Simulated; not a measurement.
**Lu3TlC (Pm-3m): convergence test of the k-point mesh**

Computed with an electronic-structure code, driven from Python. Level of theory: DFT LDA, plane waves, PAW.

## 1. The structure

Symmetry: Pm-3m, No. 221, cubic system. Conventional cell: a = 4.746 Å, b = 4.746 Å, c = 4.746 Å, α = 90.00°, β = 90.00°, γ = 90.00°. Around Lu (site symmetry 4/mmm) lie 2 C at 2.37 Å. Tl (site symmetry m-3m) has 12 Lu at 3.36 Å as nearest neighbours. C (site symmetry m-3m) has 6 Lu at 2.37 Å as nearest neighbours.

lu3tlc.cif, read by the script:

```cif
data_Lu3TlC
_cell_length_a 4.746073
_cell_length_b 4.746073
_cell_length_c 4.746073
_cell_angle_alpha 90.00000
_cell_angle_beta 90.00000
_cell_angle_gamma 90.00000
_symmetry_space_group_name_H-M 'P 1'
_symmetry_Int_Tables_number 1
loop_
_symmetry_equiv_pos_as_xyz
'x, y, z'
loop_
_atom_site_label
_atom_site_type_symbol
_atom_site_fract_x
_atom_site_fract_y
_atom_site_fract_z
Lu1 Lu    0.500000    0.000000    0.500000
Lu2 Lu    0.000000    0.500000    0.500000
Lu3 Lu    0.500000    0.500000    0.000000
Tl4 Tl    0.000000    0.000000    0.000000
C5 C    0.500000    0.500000    0.500000
```

## 2. The script

kconv.py

```python
'''Convergence of Lu3TlC with the k-point mesh.'''

import warnings

import dft as az
from ase.io import read
import matplotlib.pyplot as plt


def main() -> None:
    warnings.simplefilter('ignore', az.DeckWarning)

    atoms = read('lu3tlc.cif')
    system = az.Crystal.from_ase(atoms)

    model = (
        system.calculation()
        .basis(420, xc_grid=2)
        .occupations('cold')
        .functional('LDA')
        .forces()
        .stress()
    )

    rows = []
    for value in [0.9, 0.7, 0.55, 0.45, 0.35]:
        summary = model.kpoints(spacing=value).run(threads=1).report
        rows.append((value, summary['free_energy_ev'] / len(summary['lattice']['sites']), summary['n_iterations'], sum(summary['stress_gpa'][i][i] for i in range(3)) / 3, max(abs(f) for row in summary['forces_ev_ang'] for f in row), summary['n_kpoints']))

    print('spacing (1/A)   F/atom (eV)    iterations       P (GPa)  max component (eV/A)      k-points')
    for row in rows:
        print(f'{str(row[0]):>12s}  {row[1]:12.5f}  {row[2]:12d}  {row[3]:12.3f}  {row[4]:20.4f}  {row[5]:12d}')

    # differences from the last row
    for row in rows[:-1]:
        shift = 1000 * (row[1] - rows[-1][1])
        print(f'{row[0]}: {shift:+.2f} meV/atom' + ('  (within 5 meV)' if abs(shift) < 5 else ''))
    plt.figure(figsize=(4.5, 3))
    plt.plot([str(row[0]) for row in rows], [1000 * (row[1] - rows[-1][1]) for row in rows], 'o-')
    plt.xlabel('spacing (1/A)')
    plt.ylabel('F - F(last) (meV/atom)')
    plt.tight_layout()
    plt.savefig('kconv.png', dpi=100)


if __name__ == '__main__':
    main()
```

## 3. The input behind the calls

The package turns the script's settings into the engine's input (first run):

```yaml
crystal:
  lattice:
    - [4.746073, 0.0, 0.0]
    - [0.0, 4.746073, 0.0]
    - [0.0, 0.0, 4.746073]
  atoms:
    - { symbol: Lu, position: [0.5, 0.0, 0.5] }
    - { symbol: Lu, position: [0.0, 0.5, 0.5] }
    - { symbol: Lu, position: [0.5, 0.5, 0.0] }
    - { symbol: Tl, position: [0.0, 0.0, 0.0] }
    - { symbol: C, position: [0.5, 0.5, 0.5] }
basis:
  ecutwfc: 420.0
  xc_grid: 2
kpoints:
  mp_grid:
    kspacing: 0.9
hamiltonian:
  xc: lda
scf:
  occupations:
    method: cold
output:
  forces: true
  stress: true
```

## 4. The run

Launch:

```bash
python kconv.py
```

Q: Estimate wall time and peak memory on 1 thread of Arm Neoverse V2, shared host.

About 12 s, with a peak of 0.54 GiB.
